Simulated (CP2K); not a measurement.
**PBE/DZVP-MOLOPT-SR-GTH (core potential) run of CHClFNOSi (SMILES O=C=N[SiH](F)Cl)**

Aim: the vertical ionisation energy of CHClFNOSi at PBE/DZVP-MOLOPT-SR-GTH (core potential), from 2 runs. 

Program for the calculation: CP2K 2026.2.

3 further runs of the same task are left out: 2 that didn't finish, 1 set aside as unsound or not needed.

### 1 Starting point

The species is CHClFNOSi (7 atoms), meant as a singlet with charge 0. As SMILES, `O=C=N[SiH](F)Cl`. The shape is that of a PBE0-D4/def2-TZVP optimisation. This is one conformer, not always the lowest.

Bond lengths: O1–C2 1.159 Å, C2–N3 1.198 Å, N3–Si4 1.686 Å, Si4–F5 1.581 Å, Si4–Cl6 2.029 Å, Si4–H7 1.466 Å. Angles: O1–C2–N3 177.6°, C2–N3–Si4 156.6°, N3–Si4–F5 108.1°, N3–Si4–Cl6 110.5°, F5–Si4–Cl6 108.3°, N3–Si4–H7 110.6°, F5–Si4–H7 109.0°, Cl6–Si4–H7 110.3°.

### 2 A single-point energy at PBE/DZVP-MOLOPT-SR-GTH (core potential)

Contents of calc.inp:

```
&GLOBAL
  PROJECT calc
  RUN_TYPE ENERGY
  PRINT_LEVEL MEDIUM
&END GLOBAL

&FORCE_EVAL
  METHOD Quickstep
  &DFT
    BASIS_SET_FILE_NAME BASIS_MOLOPT
    POTENTIAL_FILE_NAME GTH_POTENTIALS
    ! Quickstep
    &QS
      METHOD GPW
      EPS_DEFAULT 1.0E-10
    &END QS
    &MGRID
      CUTOFF 400
      REL_CUTOFF 50
      NGRIDS 4
    &END MGRID
    &POISSON
      PERIODIC NONE
      POISSON_SOLVER MULTIPOLE
    &END POISSON
    ! self-consistent field
    &SCF
      SCF_GUESS ATOMIC
      EPS_SCF 1.0E-06
      MAX_SCF 30
      &OT
        MINIMIZER CG
        PRECONDITIONER FULL_ALL
      &END OT
      &OUTER_SCF
        EPS_SCF 1.0E-06
        MAX_SCF 5
      &END OUTER_SCF
    &END SCF
    ! functional
    &XC
      &XC_FUNCTIONAL PBE
      &END XC_FUNCTIONAL
    &END XC
    ! extra output
    &PRINT
      &MOMENTS
        PERIODIC F
        REFERENCE COM
        MAX_MOMENT 1
      &END MOMENTS
      &MO_CUBES
        NLUMO 5
        NHOMO -1
        WRITE_CUBE F
      &END MO_CUBES
      &HIRSHFELD OFF
      &END HIRSHFELD
    &END PRINT
  &END DFT
  ! atoms, cell and kinds
  &SUBSYS
    &CELL
      ABC 9.4 11.4 10.1
      PERIODIC NONE
    &END CELL
    &COORD
      UNIT bohr
      O      1.5405047    -4.4550293     3.1344887
      C      0.9679177    -2.9474058     1.6527545
      N      0.3766224    -1.4569788     0.0534792
      Si    -0.5181629     1.3643823    -1.1275996
      F      1.7342017     2.4428490    -2.7673149
      Cl    -1.2338022     3.8429470     1.7083124
      H     -2.7516302     1.0803564    -2.7404808
    &END COORD
    &TOPOLOGY
      &CENTER_COORDINATES
      &END CENTER_COORDINATES
    &END TOPOLOGY
    &KIND O
      BASIS_SET DZVP-MOLOPT-SR-GTH-q6
      POTENTIAL GTH-PBE-q6
    &END KIND
    &KIND C
      BASIS_SET DZVP-MOLOPT-SR-GTH-q4
      POTENTIAL GTH-PBE-q4
    &END KIND
    &KIND N
      BASIS_SET DZVP-MOLOPT-SR-GTH-q5
      POTENTIAL GTH-PBE-q5
    &END KIND
    &KIND Si
      BASIS_SET DZVP-MOLOPT-SR-GTH-q4
      POTENTIAL GTH-PBE-q4
    &END KIND
    &KIND F
      BASIS_SET DZVP-MOLOPT-SR-GTH-q7
      POTENTIAL GTH-PBE-q7
    &END KIND
    &KIND Cl
      BASIS_SET DZVP-MOLOPT-SR-GTH-q7
      POTENTIAL GTH-PBE-q7
    &END KIND
    &KIND H
      BASIS_SET DZVP-MOLOPT-SR-GTH-q1
      POTENTIAL GTH-PBE-q1
    &END KIND
  &END SUBSYS
&END FORCE_EVAL
```

The run is started by

```bash
$ OMP_NUM_THREADS=1 cp2k.psmp -i calc.inp > calc.out 2>&1
```

Log, cut to the lines that bear on the results:

```text
CP2K| version string:                                       CP2K version 2026.2
[...]
 GLOBAL| Method name                                                        CP2K
[...]
 GLOBAL| Run type                                                         ENERGY
[...]
 DFT| Spin restricted Kohn-Sham (RKS) calculation                            RKS
 DFT| Multiplicity                                                             1
[...]
 DFT| Charge                                                                   0
[...]
 FUNCTIONAL| PBE:
 QS| Method:                                                                 GPW
[...]
 QS| Density cutoff [a.u.]:                                                200.0
[...]
 QS| Relative density cutoff [a.u.]:                                        25.0
[...]
                             - Atoms:                                          7
[...]
                             - Spherical basis functions:                     83
[...]
 Number of electrons:                                                         34
[...]
     1 OT CG       0.15E+00    1.5     0.19887160       -72.6557949251 -7.27E+01
[...]
    24 OT CG       0.88E-01    1.6     0.00000063       -75.5279040954 -9.60E-11
  *** SCF run converged in    24 steps ***
[...]
  Overlap energy of the core charge distribution:               0.00000434669012
  Self energy of the core charge distribution:               -189.40650075224866
  Core Hamiltonian energy:                                     52.17831223517170
  Hartree energy:                                              78.66412464988950
  Exchange-correlation energy:                                -16.96384457495081
  Total energy:                                               -75.52790409544815
[...]
                     Mulliken Population Analysis
 #  Atom  Element  Kind  Atomic population                           Net charge
       1     O        1          6.092258                             -0.092258
       2     C        2          3.574886                              0.425114
       3     N        3          5.373458                             -0.373458
       4     Si       4          3.642531                              0.357469
       5     F        5          7.286272                             -0.286272
       6     Cl       6          7.096410                             -0.096410
       7     H        7          0.934186                              0.065814
 # Total charge                             34.000000                 -0.000000
[...]
  Dipole moment [Debye]
    X= -0.1072463E+01 Y=  0.1259127E+00 Z= -0.4400286E+00  Total=      1.1660433
[...]
 HOMO - LUMO gap [eV] :    6.689334
 ENERGY| Total FORCE_EVAL ( QS ) energy [hartree]            -75.527904095448150
[...]
```

Wall time 62 s (1 thread of Arm Neoverse V1, shared host); peak memory 0.87 GiB.

### 3 The doublet cation

Contents of calc.inp:

```
&GLOBAL
   PROJECT_NAME calc
   RUN_TYPE ENERGY
   PRINT_LEVEL MEDIUM
&END GLOBAL

&FORCE_EVAL
   METHOD QS
   &DFT
      BASIS_SET_FILE_NAME BASIS_MOLOPT
      POTENTIAL_FILE_NAME GTH_POTENTIALS
      CHARGE 1
      MULTIPLICITY 2
      UNRESTRICTED_KOHN_SHAM T
      &QS
         METHOD GPW
         EPS_DEFAULT 1.0E-10
      &END QS
      &MGRID
         CUTOFF 400
         REL_CUTOFF 50
         NGRIDS 4
      &END MGRID
      &POISSON
         PERIODIC NONE
         POISSON_SOLVER MULTIPOLE
      &END POISSON
      &SCF
         SCF_GUESS ATOMIC
         EPS_SCF 1.0E-05
         MAX_SCF 40
         &OT ON
            MINIMIZER CG
            PRECONDITIONER FULL_ALL
         &END OT
         &OUTER_SCF
            EPS_SCF 1.0E-05
            MAX_SCF 5
         &END OUTER_SCF
      &END SCF
      &XC
         &XC_FUNCTIONAL PBE
         &END XC_FUNCTIONAL
      &END XC
      &PRINT
         &MOMENTS
            PERIODIC F
            REFERENCE COM
            MAX_MOMENT 1
         &END MOMENTS
         &MO_CUBES
            NLUMO 2
            NHOMO -1
            WRITE_CUBE F
         &END MO_CUBES
         &HIRSHFELD OFF
         &END HIRSHFELD
      &END PRINT
   &END DFT
   &SUBSYS
      &CELL
         ABC [angstrom] 9.4 11.4 10.1
         PERIODIC NONE
      &END CELL
      &COORD
         O      0.815200    -2.357500     1.658700
         C      0.512200    -1.559700     0.874600
         N      0.199300    -0.771000     0.028300
         Si    -0.274200     0.722000    -0.596700
         F      0.917700     1.292700    -1.464400
         Cl    -0.652900     2.033600     0.904000
         H     -1.456100     0.571700    -1.450200
      &END COORD
      &TOPOLOGY
         &CENTER_COORDINATES
         &END CENTER_COORDINATES
      &END TOPOLOGY
      &KIND O
         BASIS_SET DZVP-MOLOPT-SR-GTH-q6
         POTENTIAL GTH-PBE-q6
      &END KIND
      &KIND C
         BASIS_SET DZVP-MOLOPT-SR-GTH-q4
         POTENTIAL GTH-PBE-q4
      &END KIND
      &KIND N
         BASIS_SET DZVP-MOLOPT-SR-GTH-q5
         POTENTIAL GTH-PBE-q5
      &END KIND
      &KIND Si
         BASIS_SET DZVP-MOLOPT-SR-GTH-q4
         POTENTIAL GTH-PBE-q4
      &END KIND
      &KIND F
         BASIS_SET DZVP-MOLOPT-SR-GTH-q7
         POTENTIAL GTH-PBE-q7
      &END KIND
      &KIND Cl
         BASIS_SET DZVP-MOLOPT-SR-GTH-q7
         POTENTIAL GTH-PBE-q7
      &END KIND
      &KIND H
         BASIS_SET DZVP-MOLOPT-SR-GTH-q1
         POTENTIAL GTH-PBE-q1
      &END KIND
   &END SUBSYS
&END FORCE_EVAL
```

The run is started by

```bash
$ OMP_NUM_THREADS=1 cp2k.psmp -i calc.inp -o calc.out
```

Log, cut to the lines that bear on the results:

```text
CP2K| version string:                                       CP2K version 2026.2
[...]
 GLOBAL| Method name                                                        CP2K
[...]
 GLOBAL| Run type                                                         ENERGY
[...]
 DFT| Spin unrestricted (spin-polarized) Kohn-Sham calculation               UKS
 DFT| Multiplicity                                                             2
[...]
 DFT| Charge                                                                   1
[...]
 FUNCTIONAL| PBE:
 QS| Method:                                                                 GPW
[...]
 QS| Density cutoff [a.u.]:                                                200.0
[...]
 QS| Relative density cutoff [a.u.]:                                        25.0
[...]
                             - Atoms:                                          7
[...]
                             - Spherical basis functions:                     83
[...]
 Number of electrons:                                                         17
[...]
     1 OT CG       0.15E+00    2.5     0.09648147       -72.3382632637 -7.23E+01
[...]
    19 OT CG       0.62E+00    2.8     0.00000961       -75.1206847728 -1.02E-07
  *** SCF run converged in    19 steps ***
[...]
  Overlap energy of the core charge distribution:               0.00000434669052
  Self energy of the core charge distribution:               -189.40650075224866
  Core Hamiltonian energy:                                     51.75141207473439
  Hartree energy:                                              79.12084288029673
  Exchange-correlation energy:                                -16.58644332226168
  Total energy:                                               -75.12068477278872
[...]
  Dipole moment [Debye]
    X= -0.1490396E+01 Y= -0.1313866E+01 Z=  0.7387722E+00  Total=      2.1197426
[...]
 HOMO - LUMO gap [eV] :    0.196000
 ENERGY| Total FORCE_EVAL ( QS ) energy [hartree]            -75.120684772788721
[...]
```

Wall time 4.2 min (1 thread of Arm Neoverse V1, shared host); peak memory 1.1 GiB.

### 4 What came out

Level: PBE/DZVP-MOLOPT-SR-GTH (core potential).

| quantity | value |
| --- | --- |
| singlet CHClFNOSi: total energy | -75.52790 Eh |
| singlet CHClFNOSi: dipole moment | 1.17 D |
| singlet CHClFNOSi: HOMO energy | -8.01 eV |
| singlet CHClFNOSi: LUMO energy | -1.32 eV |
| singlet CHClFNOSi: HOMO–LUMO gap | 6.69 eV |
| doublet cation: total energy | -75.12068 Eh |
| doublet cation: HOMO energy (highest over α and β) | -14.29 eV |
| doublet cation: LUMO energy (lowest over α and β) | -14.09 eV |
| doublet cation: ⟨S²⟩ | 0.755 |
| vertical ionisation energy (to the doublet cation) | 11.081 eV |

In words: Removing an electron at fixed nuclei costs 11.08 eV (256 kcal/mol). −ε(HOMO) before ionisation, 8.01 eV, is 3.08 eV below this ionisation energy.
